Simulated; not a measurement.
# CrTe3: one candidate of a structure search, part 3 of 3

Where does this trial cell of CrTe3 go when cell and atoms are let free?

DFT PBE, scalar-relativistic, plane waves, PAW.

## 5. Full relaxation

The end of the coarse run is made exact in the group found at a tolerance of 0.06 Å and reduced to its primitive cell.

The input, input.yaml:

```yaml
crystal:
  lattice:
    - [6.4314835567, 0.0, 0.0]
    - [-3.2157417784, 5.5698281441, 0.0]
    - [0.0, 0.0, 3.2861104431]
  atoms:
    - { symbol: Cr, position: [0.0, 0.0, 0.0], spin: 4.63 }
    - { symbol: Te, position: [0.5, 0.0, 0.0] }
    - { symbol: Te, position: [0.0, 0.5, 0.0] }
    - { symbol: Te, position: [0.5, 0.5, 0.0] }
basis:
  ecutwfc: 420
kpoints:
  mp_grid: { grid: [12, 12, 14] }
hamiltonian:
  xc: pbe
scf:
  occupations: { method: gaussian, width: 0.1 }
output:
  forces: true
  stress: true
  eigenvalues: true
  populations: true
  write_density: true
  write_potential: true
  elf: true
  volumetric_format: npy
magnetization:
  spin_polarized: true
relax:
  adjacent_minimum: "off"
  f_tol: 0.01
  max_steps: 80
  cell: { stress_tol: 0.05 }
```

The run is started by

```
dft run input.yaml --threads 1 --pin off --max-ram 2560MiB --backend cpu --events-out ev --progress --plain --runs-dir out
```

The log of the run:

```text
Warning: RAYON_NUM_THREADS=1 ignored (pool sized by the plan → 1); use --threads N
Engine: dft, aarch64-unknown-linux-gnu
Pseudopotentials: kind: paw
Pseudopotential: Cr, paw, valence charge 14, recommended cutoff 420 eV (normal), Cr.paw
Pseudopotential: Te, paw, valence charge 16, recommended cutoff 420 eV (normal), Te.paw
Functional definition: PBE
  parameter kappa = 0.804
  parameter beta = 0.06672455060314922
  exchange = pbe_x(kappa = kappa, mu = beta*pi^2/3)
  correlation = pbe_c(beta = beta)
Crystal: 4 atoms, lattice volume = 117.716 Å³
Basis set: ecut = 420 eV, 2291 PW (Γ), exchange–correlation on 90×90×48 points (8 copies of the dense FFT grid, shifted against one another)
Bands: 40, of which v1, the nominal top of the filled ones, is band 31 counted from 1 (30 counted from 0)
Symmetry: 24 space group operations
Space group: P6/mmm (ITA 191), of the structure as read, at distance tolerance 4.9e-5 Å
Magnetic group: BNS 191.233 (UNI 1463), of the structure as read, at distance tolerance 4.9e-5 Å
k-points: 152 of 2016
Non-local potential: Cr, projectors of the file, l = 0: 3, l = 1: 2, l = 2: 3, l = 3: 1
Non-local potential: Te, projectors of the file, l = 0: 2, l = 1: 2, l = 2: 2, l = 3: 2
PAW form: soft (Blöchl's): semilocal exchange-correlation on the pseudo side does not see the compensation charge
PAW one-centre angular grid: Cr, 590 points (default); XC on 64 Gauss nodes
PAW one-centre angular grid: Te, 590 points (default); XC on 64 Gauss nodes
Initial density: superposition of atomic densities (chi_scale 0.1, normalization cell)
Starting moments: Σ|m| = 4.63 μB on 1 of 4 sites
Initial wavefunctions: pseudopotential atomic-orbital guess
Functional: x = pbe(κ = 0.804, μ = 0.2195149727645171), c = pbe(β = 0.06672455060314922)
iter 1 solved again at ethr=1.26e-3 eV; its pass at ethr=3.10e-3 eV (dr2=7.80e-1 eV) is discarded
SCF iter   1: F=—  HF=-24315.502873 eV  |F-HF|=—  |Δ(HF+E_count)|=         —  Δρ=1.32e-2 (↑1.32e-2 ↓9.33e-3)  dr2=7.86e-1  dr2_m=2.39e-2  M=4.474 μB ∫|m|=4.772 μB  β_m=0.30  ethr=1.26e-3  ⟨swp⟩=1.0  Hψ=64313  notcnv=0
Mixer restart at iter 1: flushing history
preconditioner: auto → Kerker (q_TF=auto, 2.452 Å⁻¹)  [metal: Δε(μ)=0.004 eV  Ē_g=7.810 eV  σ=0.100 eV  W_gap=0.02  n_scr=32 (ndim 8)  ℏωp=16.8 eV  f_vac=0.000  D(μ)=2.86/eV (n_scr^D=14)]
spin=Collinear: Kerker preconditioning applied to the charge; magnetization (m = ρ↑ − ρ↓) channel mixes plain (no charge-response kernel on spin).
SCF iter   2: F=—  HF=-24315.546502 eV  |F-HF|=—  |Δ(HF+E_count)|=   4.36e-2  Δρ=7.23e-3 (↑6.14e-3 ↓7.23e-3)  dr2=3.00e-1  dr2_m=1.10e-2  M=4.504 μB ∫|m|=4.832 μB  β_m=0.47  ethr=1.26e-3  ⟨swp⟩=2.1  Hψ=15602  notcnv=0  defer=3
SCF iter   3: F=—  HF=-24315.550912 eV  |F-HF|=—  |Δ(HF+E_count)|=   4.41e-3  Δρ=3.65e-3 (↑3.06e-3 ↓3.65e-3)  dr2=5.82e-2  dr2_m=4.60e-3  M=4.522 μB ∫|m|=4.910 μB  β_m=0.65  ethr=4.84e-4  ⟨swp⟩=2.0  Hψ=16447  notcnv=0  defer=178
SCF iter   4: F=—  HF=-24315.543630 eV  |F-HF|=—  |Δ(HF+E_count)|=         —  Δρ=3.25e-3 (↑3.25e-3 ↓6.94e-4)  dr2=1.28e-2  dr2_m=2.72e-3  M=4.561 μB ∫|m|=5.002 μB  β_m=0.65  ethr=9.39e-5  ⟨swp⟩=2.0  Hψ=16688  notcnv=0  defer=224
Mixer restart at iter 4: flushing history
SCF iter   5: F=—  HF=-24315.549607 eV  |F-HF|=—  |Δ(HF+E_count)|=   5.98e-3  Δρ=6.24e-4 (↑6.24e-4 ↓3.87e-4)  dr2=5.81e-4  dr2_m=1.18e-4  M=4.552 μB ∫|m|=4.993 μB  β_m=0.64  ethr=2.07e-5  ⟨swp⟩=2.0  Hψ=24415  notcnv=0  defer=219
SCF iter   6: F=—  HF=-24315.549268 eV  |F-HF|=—  |Δ(HF+E_count)|=   3.39e-4  Δρ=7.10e-4 (↑7.10e-4 ↓2.61e-4)  dr2=1.31e-3  dr2_m=8.14e-5  M=4.560 μB ∫|m|=5.001 μB  β_m=0.71  ethr=9.38e-7  ⟨swp⟩=2.0  Hψ=22267  notcnv=0  defer=218
SCF iter   7: F=—  HF=-24315.549339 eV  |F-HF|=—  |Δ(HF+E_count)|=   7.16e-5  Δρ=4.70e-4 (↑4.70e-4 ↓1.20e-4)  dr2=2.13e-4  dr2_m=6.66e-5  M=4.558 μB ∫|m|=4.999 μB  β_m=0.85  ethr=9.38e-7  ⟨swp⟩=2.0  Hψ=21560  notcnv=0  defer=219
SCF iter   8: F=—  HF=-24315.549458 eV  |F-HF|=—  |Δ(HF+E_count)|=   1.19e-4  Δρ=1.73e-4 (↑1.73e-4 ↓5.76e-5)  dr2=5.87e-5  dr2_m=7.82e-6  M=4.559 μB ∫|m|=5.001 μB  β_m=0.93  ethr=3.43e-7  ⟨swp⟩=2.0  Hψ=19769  notcnv=0  defer=218
SCF iter   9: F=—  HF=-24315.549475 eV  |F-HF|=—  |Δ(HF+E_count)|=   1.69e-5  Δρ=3.51e-5 (↑3.51e-5 ↓1.46e-5)  dr2=3.18e-6  dr2_m=2.79e-7  M=4.560 μB ∫|m|=5.003 μB  β_m=0.88  ethr=9.46e-8  ⟨swp⟩=2.0  Hψ=15135  notcnv=0  defer=218
SCF iter  10: F=—  HF=-24315.549475 eV  |F-HF|=—  |Δ(HF+E_count)|=   7.88e-7  Δρ=5.25e-6 (↑5.25e-6 ↓5.04e-6)  dr2=2.64e-7  dr2_m=4.53e-9  M=4.561 μB ∫|m|=5.003 μB  β_m=0.94  ethr=5.13e-9  ⟨swp⟩=2.8  Hψ=21018  notcnv=0  defer=218
iter 11 did not close the SCF: its close was put off until two iterations running show no level that it waits for move by more than its bar (scf_convergence_deferred on its scf_iter line)
SCF iter  11: F=-24315.549475 eV  HF=-24315.549476 eV  |F-HF|=1.79e-8  |Δ(HF+E_count)|=   8.60e-8  Δρ=3.12e-6 (↑3.12e-6 ↓1.84e-6)  dr2=5.21e-8  dr2_m=2.49e-9  M=4.561 μB ∫|m|=5.003 μB  β_m=0.97  ethr=1.61e-10  ⟨swp⟩=10.4  Hψ=76130  notcnv=0
iter 12 did not close the SCF: its close was put off until two iterations running show no level that it waits for move by more than its bar (scf_convergence_deferred on its scf_iter line)
SCF iter  12: F=-24315.549476 eV  HF=-24315.549476 eV  |F-HF|=1.66e-9  |Δ(HF+E_count)|=   6.09e-9  Δρ=1.32e-6 (↑1.32e-6 ↓5.11e-7)  dr2=4.29e-9  dr2_m=4.16e-10  M=4.561 μB ∫|m|=5.003 μB  β_m=0.98  ethr=8.40e-11  ⟨swp⟩=6.0  Hψ=61807  notcnv=0
SCF iter  13: F=-24315.549476 eV  HF=-24315.549476 eV  |F-HF|=2.18e-11  |Δ(HF+E_count)|=   1.06e-9  Δρ=2.89e-7 (↑2.89e-7 ↓1.18e-7)  dr2=1.58e-10  dr2_m=2.04e-11  M=4.561 μB ∫|m|=5.003 μB  ethr=6.92e-12  ⟨swp⟩=5.1  Hψ=56375  notcnv=0
SCF 1 converged in 13 iterations: F = -24315.549476 eV  dr2 = 1.58e-10
relax step   1: F+E_penalty+E_count = -24315.54947551 eV  Δ(F+E_penalty+E_count) = +0.000e0 eV  max|allowed force component| = 5.995e-29 eV/Å  Δτ_max = 0.0000 Å  P = -0.545 GPa  Ω = 117.716 Å³  (13 SCF iters, dr2 threshold 1.00e-7 eV, accepted)
[... 16 lines left out ...]
relax step   2: F+E_penalty+E_count = -24315.55194983 eV  Δ(F+E_penalty+E_count) = -2.474e-3 eV  max|allowed force component| = 2.840e-29 eV/Å  Δτ_max = 0.0000 Å  P = +0.188 GPa  Ω = 115.857 Å³  energy of the carried Pulay correction = +3.419e-4 eV  (7 SCF iters, dr2 threshold 4.00e-7 eV, accepted)
[... 12 lines left out ...]
relax step   3: F+E_penalty+E_count = -24315.55213297 eV  Δ(F+E_penalty+E_count) = -1.831e-4 eV  max|allowed force component| = 5.785e-29 eV/Å  Δτ_max = 0.0000 Å  P = -0.004 GPa  Ω = 116.332 Å³  energy of the carried Pulay correction = +2.540e-4 eV  (7 SCF iters, dr2 threshold 9.51e-8 eV, accepted)
[... 13 lines left out ...]
relax step   4: F+E_penalty+E_count = -24315.55188461 eV  Δ(F+E_penalty+E_count) = +2.484e-4 eV  max|allowed force component| = 5.049e-29 eV/Å  Δτ_max = 0.0000 Å  P = -0.005 GPa  Ω = 116.332 Å³  stress off target by 1.24e-2 GPa  SCF on the basis re-selected at this cell (its energy is not comparable with the rows above)  (8 SCF iters)
basis re-selected at this cell: Δ(F+E_penalty+E_count) = +2.484e-4 eV, ΔP = -0.000 GPa vs the last step (what re-selecting the basis moved, of the pressure what is left beyond the Pulay correction that the steps carried, after the strain that the cell walked since its last selection, with what the two solves' SCF thresholds leave and, on support functions, any second-order correction that the steps lacked; it is no measure of the basis error at this ecutwfc). This SCF's stress stands 1.24e-2 GPa from its target on what of the cell is left free (relax.cell.stress_tol is 5.00e-2 GPa) and its largest allowed force component is 5.05e-29 eV/Å (relax.f_tol is 1.00e-2 eV/Å): within both
SCF converged after 8 iterations
Magnetization: 4.5544 μB (33.2772 up, 28.7228 down)
Absolute magnetization: 4.9961 μB (∫|ρ↑−ρ↓|, with the PAW one-centre terms)
Spin contamination: 0.2625 ħ² per cell (⟨S²⟩ above its minimum at these occupations)
Per-site moments (μB) at R_I (Å): [(4.27640938829496, 1.3211864956528663), (-0.04776985051485166, 1.3211864956528663), (-0.047769850514852066, 1.3211864956528663), (-0.047769850514851955, 1.3211864956528663)]
Free energy (F): -24315.551885 eV
Harris-Foulkes:  -24315.551885 eV  (|F-HF|=0.00e0)
Internal energy: -24315.539154 eV  (E = F + TS)
E sigma→0 (E₀):  -24315.545519 eV
Entropy (-TS):   -0.012731 eV (-3.183 meV/atom)
Fermi energy:    10.038691 eV
--- Per-component energies (eV) ---
  E_band       = -1011.569955
  E_kinetic    = 881.920792
  E_local      = -5288.348112  (includes V_loc(G=0)·N_el)
  E_nonlocal   = -843.644196
  E_hartree    = 3055.921554
  E_xc         = -508.957463
  E_vxc        = -485.547091  (∫ρ·V_xc dr)
  E_paw        = -15187.839331  (= ΣΔE_a)
  E_vpaw       = -1387.794254  (= ΣTr[D̂ρ^β])
  E_aug_tail   = -0.000139  (compensation charges beyond the density's cutoff)
  E_ewald      = -6424.592258
  E_smearing   = -0.012731  (= −TS)
  E_closure    = -0.000000  (closes the sum)
  Σ components = -24315.551885   (vs F -24315.551885, Δ=0.00e0)
--- Forces (eV/Å), atoms counted from 1 ---
  atom   1  Cr     0.00000000     0.00000000     0.00000000
  atom   2  Te     0.00000000     0.00000000     0.00000000
  atom   3  Te    -0.00000000    -0.00000000     0.00000000
  atom   4  Te     0.00000000     0.00000000     0.00000000
  max |Σ_I F_I| component: 1.01e-28 eV/Å
--- Stress (GPa, compression-positive) ---
       -0.012449       0.000000       0.000000
        0.000000      -0.012449       0.000000
        0.000000      -0.000000       0.011078
  P = ⅓ Tr σ = -0.0046 GPa (-0.046 kbar)
--- Band table (eV; the first three rows and the last of 304) ---
  k-point 0 ↑: bands = ["-62.6112", "-34.0249", "-34.0038", "-34.0038", "-27.4812", "-27.4541", "-27.4541", "-27.4320", "-27.4153", "-27.4153", "-27.4134", "-27.4134", "-27.3853", "-27.3784", "-27.3744", "-27.3744", "-27.3601", "-27.3601", "-27.3537", "-3.6681", "-1.1255", "-1.1255", "3.4674", "4.8700", "4.8700", "7.1881", "8.7214", "8.7620", "8.7620", "9.0788", "9.0788", "10.6040", "10.6063", "11.6195", "11.6195", "12.6082", "12.6082", "15.7373", "16.5064", "16.5892"]
[... 3 lines left out ...]
--- Relaxed structure (3 steps of the walk, 3 accepted, 1 SCFs on fresh bases) ---
  F+E_penalty+E_count = -24315.55188461 eV   max|allowed force component| = 5.049e-29 eV/Å   (the final SCF, on the basis selected at the relaxed cell)
  cell:  # Å, volume = 116.3322 Å³
    - [6.405752706195717, 2.875199354436711e-11, 9.282719226323932e-19]
    - [-3.2028763531227584, 5.54754457391203, -4.641359613198042e-19]
    - [4.74292444676728e-19, 4.304503001527017e-34, 3.273625117469104]
  atoms:
    - { symbol: Cr, position: [-4.295292663796686e-36, -1.735754324587303e-35, 9.539093881566705e-39] }
    - { symbol: Te, position: [0.4999999999999999, 5.439658698206871e-50, -2.407412430484045e-35] }
    - { symbol: Te, position: [5.248827701545564e-39, 0.49999999999999994, 1.2037062152420224e-35] }
    - { symbol: Te, position: [0.4999999999999999, 0.5, -1.2037062152420224e-35] }
--- Löwdin populations: 4 sites ---
  site symbol       q [e]    m [muB]
     0     Cr     13.6264     4.6864
     1     Te     16.0385    -0.0684
     2     Te     16.0385    -0.0684
     3     Te     16.0385    -0.0684
  spilling = 0.004165 (of n_electrons = 62.000000)
```

Wall time 5.9 min (1 thread of Arm Neoverse V2, shared host); peak memory 1.1 GiB.

Relaxation path:

```
step  E - E(step 1) (eV/cell)  largest force component (eV/Å)  pressure (GPa)  volume (Å³)
   1                   0.0000                          0.0000           -0.54       117.72
   2                  -0.0025                          0.0000            0.19       115.86
   3                  -0.0027                          0.0000            0.00       116.33
   4                  -0.0024                          0.0000            0.00       116.33
```

Step 1 is the start. Step 4 repeats the geometry before it on a plane-wave basis chosen anew for that cell, so its energy need not be comparable with the rows above.

|  | before | after | change |
| --- | --- | --- | --- |
| a (Å) | 6.431 | 6.406 | -0.4 % |
| b (Å) | 6.431 | 6.406 | -0.4 % |
| c (Å) | 3.286 | 3.274 | -0.4 % |
| volume (Å³/atom) | 29.43 | 29.08 | -1.2 % |
| shortest distance (Å) | 3.216 | 3.203 | -0.4 % |
| space group (0.01 Å) | P6/mmm | P6/mmm | same |

Forces and stress were held to the start's 24 operations: a distortion of lower symmetry was not tested.

Per atom:

| atom | moment in the atom's sphere (μB) | Löwdin electrons |
| --- | --- | --- |
| Cr1 | 4.28 | 13.63 |
| Te2 | -0.05 | 16.04 |
| Te3 | -0.05 | 16.04 |
| Te4 | -0.05 | 16.04 |

The Löwdin counts miss 0.26 of the 62 electrons, which the atomic orbitals do not span, so they are no charges.

Density in a lattice plane of the grid's cell (edges 6.41 and 6.41 Å, at 0.000 of the third edge), which holds Cr and Te.

Ten even steps from '0' (0.12 e/Å³) to '9' (22.98 e/Å³):
```
520000000035420000000035
100000000012100000000012
000000000000000000000000
000000000000000000000000
000000000000000000000000
000000000000000000000000
000000000000000000000000
121000000000121000000000
553000000002453100000002
752000000025752000000025
520000000135420000000035
100000000012100000000012
000000000000000000000000
000000000000000000000000
000000000000000000000000
000000000000000000000000
000000000000000000000000
121000000000121000000000
553000000002453000000002
962000000025752000000026
```
Columns run along the first of these edges and rows up along the second, over one cell in 24 and 20 even steps from the bottom left corner. Atoms in the plane (fractional): Cr at (1.00, 1.00), Te at (0.50, 1.00), Te at (1.00, 0.50), Te at (0.50, 0.50).

ELF in the same plane.

Ten even steps from ' ' (0.01) to '@' (0.95):
```
@@##==....--++**++--..    ..==++**++::..::++%%@@
**--....::--++++++==::..::==++++++--....::==**##
......::::--++++++======++++++==::::......::--::
..::--------==++++++++++++==--------::..........
==++++++====----========--====++++++==--::..::--
****++++++++==--::::--==++++++******++--::::==++
++++==++++++==::::--==++++====++++**++----==****
--::::==++++==----++++==--::::==++++++--==++++==
      --++++==--++++--..    ..--++++====++++==..
    ..==++==--==++==..      ..==++==--==++==..  
  ..==++++====++++--..    ..--++++--==++++--    
--==++++==--++++++==::::--==++++----==++++==::::
++****==----++**++++====++++==--::::==++++++==++
**++==::::--++******++++++==--::::--==++++++++**
==--::..::--==++++++====--========----====++++++
............::--------==++++++++++++==--------::
..::--::......::::==++++++======++++++--::::....
**##**==::....--++++++==::..::==++++++--::....--
@@@@%%++::..::++**++==..    ..--++**++--....==##
@@@@##--..::==****==..      ..==****==::..--##@@
```
Columns run along the first of these edges and rows up along the second, over one cell in 24 and 20 even steps from the bottom left corner. Atoms in the plane (fractional): Cr at (1.00, 1.00), Te at (0.50, 1.00), Te at (1.00, 0.50), Te at (0.50, 0.50).

Both are smooth fields of the valence electrons: close to the nuclei they are not physical.

Spin density (up less down) in a lattice plane of the grid's cell (edges 6.41 and 6.41 Å, at 0.000 of the third edge), which holds Cr and Te.

Ten even steps from ' ' (-0.03 e/Å³) to '@' (6.24 e/Å³):
```
++::                                      ..--++
..                                          ..::
                                                
                                                
                                                
                                                
                                                
                                                
                                                
                                                
                                                
                                                
                                                
                                                
                                                
                                                
                                                
..::..                                          
++++--..                                      ::
@@**::                                      ::**
```
Columns run along the first of these edges and rows up along the second, over one cell in 24 and 20 even steps from the bottom left corner. Atoms in the plane (fractional): Cr at (1.00, 1.00), Te at (0.50, 1.00), Te at (1.00, 0.50), Te at (0.50, 0.50).

Maxima of ELF outside the ion cores: 0.64 on the Te–Cr line, 1.3 Å from Te; 0.60 on the Te–Te line, 1.3 Å from Te.

## 6. A further run, with the input changed

The input, input.yaml:

```yaml
crystal:
  lattice:
    - [6.4057527062, 0.0, 0.0]
    - [-3.2028763531, 5.5475445739, 0.0]
    - [0.0, 0.0, 3.2736251175]
  atoms:
    - { symbol: Cr, position: [0.0, 0.0, 0.0], spin: 4.63 }
    - { symbol: Te, position: [0.5, 0.0, 0.0] }
    - { symbol: Te, position: [0.0, 0.5, 0.0] }
    - { symbol: Te, position: [0.5, 0.5, 0.0] }
basis:
  ecutwfc: 420
kpoints:
  mp_grid: { grid: [12, 12, 14] }
hamiltonian:
  xc: pbe
scf:
  occupations: { method: gaussian, width: 0.1 }
  max_iter: 80
output:
  forces: true
  eigenvalues: true
  stress: true
magnetization:
  spin_polarized: true
  initial_magnetization: 1
```

The run is started by

```
dft run input.yaml --threads 1 --pin off --max-ram 2560MiB --backend cpu --events-out ev --progress --plain --runs-dir out
```

The log of the run (excerpt; [...] marks lines left out):

```text
Warning: RAYON_NUM_THREADS=1 ignored (pool sized by the plan → 1); use --threads N
[...]
[... 4 set-up lines as earlier in the session ...]
[...]
Crystal: 4 atoms, lattice volume = 116.332 Å³
[...]
--- Forces (eV/Å), atoms counted from 1 ---
  atom   1  Cr    -0.00000000    -0.00000000     0.00000000
  atom   2  Te    -0.00000000     0.00000000     0.00000000
  atom   3  Te     0.00000000     0.00000000     0.00000000
  atom   4  Te     0.00000000     0.00000000     0.00000000
[...]
--- Stress (GPa, compression-positive) ---
       -0.012461       0.000000       0.000000
        0.000000      -0.012461       0.000000
        0.000000       0.000000       0.011014
  P = ⅓ Tr σ = -0.0046 GPa (-0.046 kbar)
--- Band table (eV; the first three rows and the last of 304) ---
[...]
```

Wall time 2.5 min (1 thread of Arm Neoverse V2, shared host); peak memory 1.1 GiB.

## 7. Checking the result

This run ends as converged. Convergence says nothing about whether the input makes sense.

The suspect setting: magnetization.initial_magnetization is 1. What could go wrong: unphysical spin. No harm here: the energy lies within 1 meV an atom of the sound run's.

To undo it: delete magnetization.initial_magnetization (the default then holds).

| run | ending | energy change | pressure (GPa) | gap (eV) | abs. moment (μB) | force (eV/Å) | cycles | time |
| --- | --- | --- | --- | --- | --- | --- | --- | --- |
| step 5 | converged | 0 | 0.0 | 0.00 | 5.00 | 0.00 | - | 5.9 min |
| altered | converged | 0.0 meV/atom | 0.0 | 0.00 | 5.00 | 0.00 | 14 | 2.5 min |

The changed input (spin start) leaves the energy the same to the digits printed.

## 8. Summary of results

What follows sums up all 3 parts. Changes of volume or cell count from the first structure of part 1.

| quantity | value |
| --- | --- |
| symmetry at the end (tolerance 0.05 Å) | space group P6/mmm (No. 191) |
| conventional cell | a = 6.406 Å, b = 6.406 Å, c = 3.274 Å, α = 90.00°, β = 90.00°, γ = 120.00° |
| volume | 29.08 Å³/atom |
| energy over the elements | +0.52 eV/atom |
| gap on the mesh | none (metal) |
| total moment | 4.55 μB/cell |

In words: The space group P6/mmm (No. 191) is kept, and the volume per atom grows by 3.9 % from the first guess. With a positive formation energy it can't be a ground state. No finished test with a distortion of lower symmetry is shown, so the end may be a saddle point. Spin-orbit coupling is left out for Te. Other magnetic orders were not searched.
